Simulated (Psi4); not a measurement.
# CHFNSi (SMILES N#C[SiH]F): UMP2/aug-cc-pVDZ (Cholesky decomposition, density fitting for correlation, cholesky tolerance 1e-05, sweep point 7)

Aim: the vertical ionisation energy of CHFNSi at UMP2/aug-cc-pVDZ (Cholesky decomposition, density fitting for correlation, cholesky tolerance 1e-05, sweep point 7), from 2 runs. 

The calculation is run with Psi4 1.11.

2 further runs of the same task are left out: 2 set aside as unsound or not needed.

**1. Starting point**

CHFNSi: 5 atoms, total charge 0, spin state doublet. SMILES: `N#C[SiH]F`. Geometry: relaxed at PBE0-D4/def2-TZVP.

Bond lengths: N1–C2 1.154 Å, C2–Si3 1.837 Å, Si3–F4 1.591 Å, Si3–H5 1.482 Å. Angles: N1–C2–Si3 173.9°, C2–Si3–F4 108.1°, C2–Si3–H5 109.3°, F4–Si3–H5 109.8°.

**2. A single-point energy at UMP2/aug-cc-pVDZ (Cholesky decomposition, density fitting for correlation, cholesky tolerance 1e-05, sweep point 7)**

The input, input.dat:

```
memory 1600 MB

molecule molecule1 {
  0 2
  N      1.347400    -1.164000     1.391300
  C      0.713800    -0.590000     0.616200
  Si    -0.146100     0.297600    -0.743500
  F     -1.590300    -0.347100    -0.917700
  H     -0.274900     1.730000    -0.387600
  units angstrom
  symmetry c1
}

set {
  basis              aug-cc-pVDZ
  reference          uhf
  puream             true
  scf_type           cd
  num_frozen_docc    8
  cholesky_tolerance 1e-05
  maxiter            150
}

energy('mp2')
```

Launch:

```
$ psi4 -i input.dat -o output.dat -n 1
```

output.dat:

```text
[...]
  Running in c1 symmetry.
[...]
  Nuclear repulsion =  130.764801251187777
[...]
  Multiplicity = 2
[...]
  Nalpha       = 19
  Nbeta        = 18
[...]
    Number of basis functions: 105
[...]
   @UHF iter   1:  -481.16009353063396   -1.12592e+00   4.49642e-03 DIIS/ADIIS
[...]
   @UHF iter  22:  -481.30973773438330   -7.56017e-12   7.35787e-09 DIIS
[...]
   @S^2 Observed:                7.946627200E-01
[...]
    Orbital Energies [Eh]
    ---------------------
    Alpha Occupied:
       1A    -68.900211     2A    -26.336191     3A    -15.620835
       4A    -11.278582     5A     -6.241231     6A     -4.352407
       7A     -4.345394     8A     -4.343832     9A     -1.632889
      10A     -1.254220    11A     -0.847521    12A     -0.736605
      13A     -0.708421    14A     -0.696677    15A     -0.613302
      16A     -0.562117    17A     -0.520309    18A     -0.504105
      19A     -0.393307
    Alpha Virtual:
      20A      0.034966    21A      0.041614    22A      0.051211
      23A      0.055592    24A      0.082798    25A      0.092612
[...]
  @UHF Final Energy:  -481.30973773438330
   => Energetics <=
    Nuclear Repulsion Energy =            130.7648012511877766
    One-Electron Energy =                -924.9819831037448239
    Two-Electron Energy =                 312.9074441181737143
    Total Energy =                       -481.3097377343833045
  UHF NO Occupations:
  HONO-2 :   17  A 1.9949055
  HONO-1 :   18  A 1.9842439
[...]
 Multipole Moments:
 ------------------------------------------------------------------------------------
     Multipole            Electronic (a.u.)      Nuclear  (a.u.)        Total (a.u.)
 ------------------------------------------------------------------------------------
 L = 1.  Multiply by 2.5417464519 to convert [e a0] to [Debye]
 Dipole X            :         -1.4262260            1.2366637           -0.1895623
 Dipole Y            :         -1.0710873            1.9626300            0.8915427
 Dipole Z            :         -1.3371835            0.4841691           -0.8530144
 Magnitude           :                                                    1.2483652
[...]
```

Wall time 7.8 s (1 thread of Intel Xeon Platinum 8488C (Sapphire Rapids), shared host); peak memory 0.35 GiB.

**3. The singlet cation at the same level**

The input, chfnsi.in:

```
memory 1600 MB

molecule mol {
  1 1
  N      1.347400    -1.164000     1.391300
  C      0.713800    -0.590000     0.616200
  Si    -0.146100     0.297600    -0.743500
  F     -1.590300    -0.347100    -0.917700
  H     -0.274900     1.730000    -0.387600
  symmetry c1
}

set globals {
  basis              aug-cc-pVDZ
  reference          rhf
  puream             true
  scf_type           cd
  num_frozen_docc    8
  cholesky_tolerance 1e-05
}

E, wfn = energy("mp2", return_wfn=True)
print_variables()
```

Launch:

```
$ psi4 -i chfnsi.in -o chfnsi.out -n 1
```

chfnsi.out:

```text
[...]
  Running in c1 symmetry.
[...]
  Nuclear repulsion =  130.764801251187777
[...]
  Multiplicity = 1
[...]
  Nalpha       = 18
  Nbeta        = 18
[...]
    Number of basis functions: 105
[...]
   @RHF iter   1:  -480.81899376379033   -7.84818e-01   4.48130e-03 DIIS/ADIIS
[...]
   @RHF iter  14:  -480.94938600104729   -2.72848e-12   3.85758e-09 DIIS
[...]
    Orbital Energies [Eh]
    ---------------------
    Doubly Occupied:
       1A    -69.236787     2A    -26.591495     3A    -15.854650
       4A    -11.505940     5A     -6.567295     6A     -4.674575
       7A     -4.672763     8A     -4.671446     9A     -1.874361
      10A     -1.463799    11A     -1.084411    12A     -0.972201
      13A     -0.942418    14A     -0.930521    15A     -0.841265
      16A     -0.783359    17A     -0.713050    18A     -0.709811
[...]
  @RHF Final Energy:  -480.94938600104729
   => Energetics <=
    Nuclear Repulsion Energy =            130.7648012511877766
    One-Electron Energy =                -915.2480737848537728
    Two-Electron Energy =                 303.5338865326186806
    Total Energy =                       -480.9493860010472872
[...]
 Multipole Moments:
 ------------------------------------------------------------------------------------
     Multipole            Electronic (a.u.)      Nuclear  (a.u.)        Total (a.u.)
 ------------------------------------------------------------------------------------
 L = 1.  Multiply by 2.5417464519 to convert [e a0] to [Debye]
 Dipole X            :         -0.8287947            1.2366637            0.4078690
 Dipole Y            :         -0.3857342            1.9626300            1.5768958
 Dipole Z            :         -2.2375156            0.4841691           -1.7533464
 Magnitude           :                                                    2.3931530
[...]
```

Wall time 6.9 s (1 thread of Intel Xeon Platinum 8488C (Sapphire Rapids), shared host); peak memory 0.35 GiB.

**4. Outcome**

At UMP2/aug-cc-pVDZ (Cholesky decomposition, density fitting for correlation, cholesky tolerance 1e-05, sweep point 7), 8 core orbitals frozen:

| quantity | value |
| --- | --- |
| doublet CHFNSi: total energy | -481.87371 Eh |
| doublet CHFNSi: HOMO energy (Hartree–Fock orbitals) (highest over α and β) | -10.70 eV |
| doublet CHFNSi: LUMO energy (Hartree–Fock orbitals) (lowest over α and β) | -0.01 eV |
| doublet CHFNSi: correlation energy (8 core orbitals frozen) | -564.0 mEh |
| doublet CHFNSi: ⟨S²⟩ of the reference determinant | 0.795 |
| singlet cation: total energy | -481.52207 Eh |
| singlet cation: HOMO energy (Hartree–Fock orbitals) | -19.31 eV |
| singlet cation: LUMO energy (Hartree–Fock orbitals) | -8.85 eV |
| singlet cation: HOMO–LUMO gap (Hartree–Fock orbitals) | 10.46 eV |
| singlet cation: correlation energy (8 core orbitals frozen) | -572.7 mEh |
| vertical ionisation energy (to the singlet cation) | 9.569 eV |

**Reading.** The vertical ionisation energy comes to 9.57 eV (923 kJ/mol). Only the singlet of the ionised species was computed; a triplet could lie lower.
